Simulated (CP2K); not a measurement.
# C2H5NSi (SMILES C[SiH2]C#N): AM1, part 2 of 2

CP2K 2026.2. Earlier steps stand in the parts before.

### 3 The distorted shape, same level

File calc.inp:

```
&FORCE_EVAL
  METHOD Quickstep
  &DFT
    ! Quickstep
    &QS
      METHOD AM1
      EPS_DEFAULT 1.0E-10
      &SE
        &COULOMB
          CUTOFF [angstrom] 50
          RC_RANGE [angstrom] 0
        &END COULOMB
        &EXCHANGE
          CUTOFF [angstrom] 50
          RC_RANGE [angstrom] 0
        &END EXCHANGE
      &END SE
    &END QS
    ! cluster boundary conditions
    &POISSON
      PERIODIC NONE
      POISSON_SOLVER ANALYTIC
    &END POISSON
    &SCF
      SCF_GUESS ATOMIC
      EPS_SCF 1.0E-06
      MAX_SCF 50
      &OT
        MINIMIZER DIIS
        PRECONDITIONER FULL_SINGLE_INVERSE
      &END OT
      &OUTER_SCF
        EPS_SCF 1.0E-06
        MAX_SCF 5
      &END OUTER_SCF
    &END SCF
    ! extra output
    &PRINT
      &MOMENTS
        PERIODIC F
        REFERENCE COM
        MAX_MOMENT 1
      &END MOMENTS
      &MO_CUBES
        NLUMO 3
        NHOMO -1
        WRITE_CUBE F
      &END MO_CUBES
      &HIRSHFELD OFF
      &END HIRSHFELD
    &END PRINT
  &END DFT
  ! structure
  &SUBSYS
    &CELL
      ABC 12.8 11.6 11.5
      PERIODIC NONE
    &END CELL
    &COORD
      C     -1.028973     1.002191    -0.425809
      Si    -0.503773    -0.483509     0.559991
      C      1.638300    -0.910100     0.129800
      N      2.747300    -1.112400    -0.107600
      H     -0.911073     0.817191    -1.495109
      H     -0.429773     1.874491    -0.158109
      H     -2.078873     1.231491    -0.229209
      H     -1.250273    -1.708309     0.188691
      H     -0.593373    -0.259709     2.021991
    &END COORD
    &TOPOLOGY
      &CENTER_COORDINATES
      &END CENTER_COORDINATES
    &END TOPOLOGY
  &END SUBSYS
  ! extra output
  &PRINT
    &FORCES ON
    &END FORCES
  &END PRINT
&END FORCE_EVAL

&GLOBAL
  PROJECT_NAME calc
  RUN_TYPE ENERGY_FORCE
  PRINT_LEVEL MEDIUM
&END GLOBAL
```

The run is started by

```bash
OMP_NUM_THREADS=1 cp2k.psmp calc.inp > calc.out
```

The program printed:

```text
CP2K| version string:                                       CP2K version 2026.2
 CP2K| Input file name                                                  calc.inp

 GLOBAL| Basis set file name                                           BASIS_SET
 GLOBAL| Potential file name                                           POTENTIAL
 GLOBAL| Coordinate file name                                      __STD_INPUT__
 GLOBAL| Method name                                                        CP2K
 GLOBAL| Project name                                                       calc
 GLOBAL| Run type                                                   ENERGY_FORCE
 GLOBAL| FFT library                                                       FFTW3
 GLOBAL| Diagonalization library                                       ScaLAPACK
 GLOBAL| Global print level                                               MEDIUM
 GLOBAL| Total number of message passing processes                             1
 GLOBAL| Number of threads for this process                                    1
 GLOBAL| CPU model name                                                  UNKNOWN

 CELL| Volume [angstrom^3]:                                          1707.520000
 CELL| Vector a [angstrom]:      12.800     0.000     0.000   |a| =    12.800000
 CELL| Vector b [angstrom]:       0.000    11.600     0.000   |b| =    11.600000
 CELL| Vector c [angstrom]:       0.000     0.000    11.500   |c| =    11.500000
 CELL| Angle (b,c), alpha [degree]:                                    90.000000
 CELL| Angle (a,c), beta  [degree]:                                    90.000000
 CELL| Angle (a,b), gamma [degree]:                                    90.000000
 CELL| Numerically orthorhombic:                                             YES
 CELL| Periodicity                                                          NONE

 GENERATE|  Preliminary Number of Bonds generated:                             0
 GENERATE|  Achieved consistency in connectivity generation.

                                   2008 - 2015

 SEMIEMPIRICAL|                             Coulomb Integral cutoff/taper values
 SEMIEMPIRICAL| Cutoff [a.u.]                                             94.486
 SEMIEMPIRICAL| Taper  [a.u.]                                             94.486
 SEMIEMPIRICAL| Range  [a.u.]                                              0.000

 SEMIEMPIRICAL|                            Exchange Integral cutoff/taper values
 SEMIEMPIRICAL| Cutoff [a.u.]                                             94.486
 SEMIEMPIRICAL| Taper  [a.u.]                                             94.486
 SEMIEMPIRICAL| Range  [a.u.]                                              0.000

 ATOMIC KIND INFORMATION

  1. Atomic kind: C                                     Number of atoms:       2

     Orbital Basis Set                                             Carbon_STO-6G

       Number of orbital shell sets:                                           2
       Number of orbital shells:                                               2
       Number of primitive Cartesian functions:                               12
       Number of Cartesian basis functions:                                    4
       Number of spherical basis functions:                                    4
       Norm type:                                                              2

     AE Potential information for                                         Carbon
       Gaussian exponent of the core charge distribution:               3.373250
       Electronic configuration (s p d ...):                       2   2   0   0

  2. Atomic kind: Si                                    Number of atoms:       1

     Orbital Basis Set                                            Silicon_STO-6G

       Number of orbital shell sets:                                           2
       Number of orbital shells:                                               2
       Number of primitive Cartesian functions:                               12
       Number of Cartesian basis functions:                                    4
       Number of spherical basis functions:                                    4
       Norm type:                                                              2

     AE Potential information for                                        Silicon
       Gaussian exponent of the core charge distribution:               1.623245
       Electronic configuration (s p d ...):                       2   2   0   0

  3. Atomic kind: N                                     Number of atoms:       1

     Orbital Basis Set                                           Nitrogen_STO-6G

       Number of orbital shell sets:                                           2
       Number of orbital shells:                                               2
       Number of primitive Cartesian functions:                               12
       Number of Cartesian basis functions:                                    4
       Number of spherical basis functions:                                    4
       Norm type:                                                              2

     AE Potential information for                                       Nitrogen
       Gaussian exponent of the core charge distribution:               3.555556
       Electronic configuration (s p d ...):                       2   3   0   0

  4. Atomic kind: H                                     Number of atoms:       5

     Orbital Basis Set                                           Hydrogen_STO-6G

       Number of orbital shell sets:                                           1
       Number of orbital shells:                                               1
       Number of primitive Cartesian functions:                                6
       Number of Cartesian basis functions:                                    1
       Number of spherical basis functions:                                    1
       Norm type:                                                              2

     AE Potential information for                                       Hydrogen
       Gaussian exponent of the core charge distribution:              12.500000
       Electronic configuration (s p d ...):                       1   0   0   0

 MOLECULE KIND INFORMATION

 All atoms are their own molecule, skipping detailed information

 TOTAL NUMBERS AND MAXIMUM NUMBERS

  Total number of            - Atomic kinds:                                   4
                             - Atoms:                                          9
                             - Shell sets:                                    13
                             - Shells:                                        13
                             - Primitive Cartesian functions:                 78
                             - Cartesian basis functions:                     21
                             - Spherical basis functions:                     21

  Maximum angular momentum of the orbital basis functions:                     1

 MODULE QUICKSTEP: ATOMIC COORDINATES IN ANGSTROM

   Atom Kind Element         X             Y             Z       Z(eff)     Mass
      1    1 C     6      5.036814      6.719100      5.060750   4.0000  12.0107
      2    2 Si   14      5.562013      5.233400      6.046550   4.0000  28.0855
      3    1 C     6      7.704086      4.806809      5.616359   4.0000  12.0107
[... 5 lines of this table left out ...]
      9    4 H     1      5.472414      5.457200      7.508550   1.0000   1.0079

 SCF PARAMETERS         Density guess:                                    ATOMIC
                        --------------------------------------------------------
                        max_scf:                                              50
                        max_scf_history:                                       0
                        max_diis:                                              4
                        --------------------------------------------------------
                        eps_scf:                                        1.00E-06
                        eps_scf_history:                                0.00E+00
                        eps_diis:                                       0.00E+00
                        eps_eigval:                                     1.00E-05
                        --------------------------------------------------------
                        level_shift [a.u.]:                             0.000000
                        --------------------------------------------------------
                        Outer loop SCF in use
                        No variables optimised in outer loop
                        eps_scf                                         1.00E-06
                        max_scf                                                5
                        No outer loop optimization
                        step_size                                       5.00E-01

 PW_GRID| Information for grid number                                          1
 PW_GRID| Cutoff [a.u.]                                                      1.0
 PW_GRID| spherical cutoff:                                                   NO
 PW_GRID|   Bounds   1             -6       5                Points:          12
 PW_GRID|   Bounds   2             -4       4                Points:           9
 PW_GRID|   Bounds   3             -4       4                Points:           9
 PW_GRID| Volume element (a.u.^3)   11.85         Volume (a.u.^3)     11522.9163
 PW_GRID| Grid span                                                    FULLSPACE

 POISSON| Solver                                                        ANALYTIC
 POISSON| Periodicity                                                       NONE

 Extrapolation method: initial_guess

 Number of electrons:                                                         22
 Number of occupied orbitals:                                                 11
 Number of molecular orbitals:                                                11

 Number of orbital functions:                                                 21
 Number of independent orbital functions:                                     21

 SCF WAVEFUNCTION OPTIMIZATION

  ----------------------------------- OT ---------------------------------------
  Minimizer      : DIIS                : direct inversion
                                         in the iterative subspace
                                         using   7 DIIS vectors
                                         safer DIIS on
  Preconditioner : FULL_SINGLE_INVERSE : inversion of
                                         H + eS - 2*(Sc)(c^T*H*c+const)(Sc)^T
  Precond_solver : DEFAULT
  stepsize       :    0.08000000                  energy_gap     :    0.08000000
  eps_taylor     :   0.10000E-15                  max_taylor     :             4
  ----------------------------------- OT ---------------------------------------

  Step     Update method      Time    Convergence         Total energy    Change
  ------------------------------------------------------------------------------
     1 OT DIIS     0.80E-01    0.0     0.34079359       -18.0136270208 -1.80E+01
     2 OT DIIS     0.80E-01    0.0     0.20303017       -19.7424302905 -1.73E+00
     3 OT DIIS     0.80E-01    0.0     0.15727466       -20.3729771965 -6.31E-01
[... 46 lines of this table left out ...]
    50 OT DIIS     0.80E-01    0.0     0.00000704       -22.5854253638 -6.70E-09

  Leaving inner SCF loop after reaching    50 steps.

  Core-core repulsion energy [eV]:                           1092.79332131235401
  Core Hamiltonian energy [eV]:                              -943.00156937701934
  Two-electron integral energy [eV]:                        -1528.74486214857825
  Electronic energy [eV]:                                   -1707.37400045130858

  Total energy [eV]:                                         -614.58067913895457

  Atomic reference energy [eV]:                               615.74135054996214
  Heat of formation [kcal/mol]:                                26.76572071130036

  outer SCF iter =    1 RMS gradient =   0.70E-05 energy =        -22.5854253638

  ----------------------------------- OT ---------------------------------------
  Minimizer      : DIIS                : direct inversion
                                         in the iterative subspace
                                         using   7 DIIS vectors
                                         safer DIIS on
  Preconditioner : FULL_SINGLE_INVERSE : inversion of
                                         H + eS - 2*(Sc)(c^T*H*c+const)(Sc)^T
  Precond_solver : DEFAULT
  stepsize       :    0.08000000                  energy_gap     :    0.08000000
  eps_taylor     :   0.10000E-15                  max_taylor     :             4
  ----------------------------------- OT ---------------------------------------

  Step     Update method      Time    Convergence         Total energy    Change
  ------------------------------------------------------------------------------
     1 OT DIIS     0.80E-01    0.0     0.00002174       -22.5854253691 -5.23E-09
     2 OT DIIS     0.80E-01    0.0     0.00001649       -22.5854253767 -7.62E-09
     3 OT DIIS     0.80E-01    0.0     0.00000836       -22.5854253870 -1.03E-08
     4 OT DIIS     0.80E-01    0.0     0.00000295       -22.5854253907 -3.72E-09
     5 OT DIIS     0.80E-01    0.0     0.00000145       -22.5854253912 -4.56E-10
     6 OT DIIS     0.80E-01    0.0     0.00000052       -22.5854253913 -1.28E-10

  *** SCF run converged in     6 steps ***

  Core-core repulsion energy [eV]:                           1092.79332131235401
  Core Hamiltonian energy [eV]:                              -942.99694182834764
  Two-electron integral energy [eV]:                        -1528.75411874086376
  Electronic energy [eV]:                                   -1707.37400119877952

  Total energy [eV]:                                         -614.58067988642551

  Atomic reference energy [eV]:                               615.74135054996214
  Heat of formation [kcal/mol]:                                26.76570347420740

  outer SCF iter =    2 RMS gradient =   0.52E-06 energy =        -22.5854253913
  outer SCF loop converged in   2 iterations or   56 steps

 POPULATION ANALYSIS

  # Atom   Element   Kind        Atomic population                    Net charge
       1      C         1                 4.530353                     -0.530353
       3      C         1                 4.383894                     -0.383894
       2      Si        2                 2.959943                      1.040057
[... 5 lines of this table left out ...]
       9      H         4                 1.172366                     -0.172366
 # Total charge                          22.000000                      0.000000

 SE_DIPOLE| Dipole type                                             non-periodic
 SE_DIPOLE| Moment [a.u.]           1.64607249      -0.46514778      -0.22203710
 SE_DIPOLE| Moment [Debye]          4.18389856      -1.18228762      -0.56436196
 SE_DIPOLE| Derivative [a.u.]       0.00000000       0.00000000       0.00000000

 *** WARNING in qs_scf_post_se.F:140 :: Printing of MO cube files not ***
 *** implemented for Semi-Empirical method.                           ***

 ENERGY| Total FORCE_EVAL ( QS ) energy [hartree]            -22.585425391320598

 FORCES| Atomic forces [hartree/bohr]
 FORCES|   Atom     x               y               z               |f|
 FORCES|      1  1.14399984E-02 -2.81600878E-02  1.81758056E-02   3.54150253E-02
 FORCES|      2  5.44350482E-02 -8.06863283E-03 -1.30810004E-02   5.65631494E-02
 FORCES|      3 -9.22238719E-02  1.87651542E-02  1.82005028E-02   9.58573516E-02
[... 6 lines of this table left out ...]
 FORCES| Sum    -1.24900090E-16 -1.76941795E-16  5.84601811E-16
 FORCES| Total atomic force                                       6.23432201E-16

 MEMORY| Estimated peak process memory [MiB]                                 139

 -------------------------------------------------------------------------------
 ----                             MULTIGRID INFO                            ----
 -------------------------------------------------------------------------------
 total grid count     :          1806              cutoff [a.u.]            1.00

 -------------------------------------------------------------------------------
 -                                                                             -
 -                                T I M I N G                                  -
 -                                                                             -
 -------------------------------------------------------------------------------
 SUBROUTINE                       CALLS  ASD         SELF TIME        TOTAL TIME
                                MAXIMUM       AVERAGE  MAXIMUM  AVERAGE  MAXIMUM
 CP2K                                 1  1.0    0.003    0.003    0.565    0.565
 qs_forces                            1  2.0    0.000    0.000    0.556    0.556
 qs_energies                          1  3.0    0.000    0.000    0.553    0.553
 scf_env_do_scf                       1  4.0    0.000    0.000    0.550    0.550
 scf_env_do_scf_inner_loop           56  5.0    0.003    0.003    0.536    0.536
 qs_scf_new_mos                      56  6.0    0.000    0.000    0.486    0.486
 qs_scf_loop_do_ot                   56  7.0    0.000    0.000    0.486    0.486
 ot_scf_mini                         56  8.0    0.001    0.001    0.462    0.462
 dbcsr_multiply_generic            1136 11.2    0.027    0.027    0.414    0.414
 ot_mini                             56  9.0    0.000    0.000    0.310    0.310
 qs_ot_get_derivative                56 10.0    0.000    0.000    0.256    0.256
 qs_ot_get_derivative_diag           49 11.0    0.001    0.001    0.184    0.184
 make_m2s                          2272 12.2    0.013    0.013    0.169    0.169
 multiply_cannon                   1136 12.2    0.067    0.067    0.116    0.116
 qs_ot_get_p                         58  8.9    0.000    0.000    0.111    0.111
 -------------------------------------------------------------------------------

 -------------------------------------------------------------------------------
```

Wall time 0.92 s (1 thread of Arm Neoverse N1, shared host); peak memory 0.14 GiB.

### 4 What came out

What follows sums up all 2 parts.

Level: AM1.

| quantity | value |
| --- | --- |
| first shape: total energy | -22.62593 Eh |
| first shape: dipole moment | 2.95 D |
| first shape: heat of formation at this unrelaxed shape | 1.3 kcal/mol |
| first shape: largest force on an atom | 3.454 eV/Å |
| distorted shape: total energy | -22.58543 Eh |
| distorted shape: dipole moment | 4.38 D |
| distorted shape: heat of formation at this unrelaxed shape | 26.8 kcal/mol |
| distorted shape: largest force on an atom | 4.929 eV/Å |
| energy change with the Si2–C3 bond stretched from 1.855 to 2.226 Å | 1.102 eV |

**Reading.** With the Si2–C3 bond stretched from 1.855 to 2.226 Å the energy rises by 1.10 eV (106 kJ/mol). The first shape isn't relaxed at this level, so the change isn't measured from a minimum. The largest force (first shape) is 3.45 eV/Å: the shape isn't a stationary point for this species at this level.
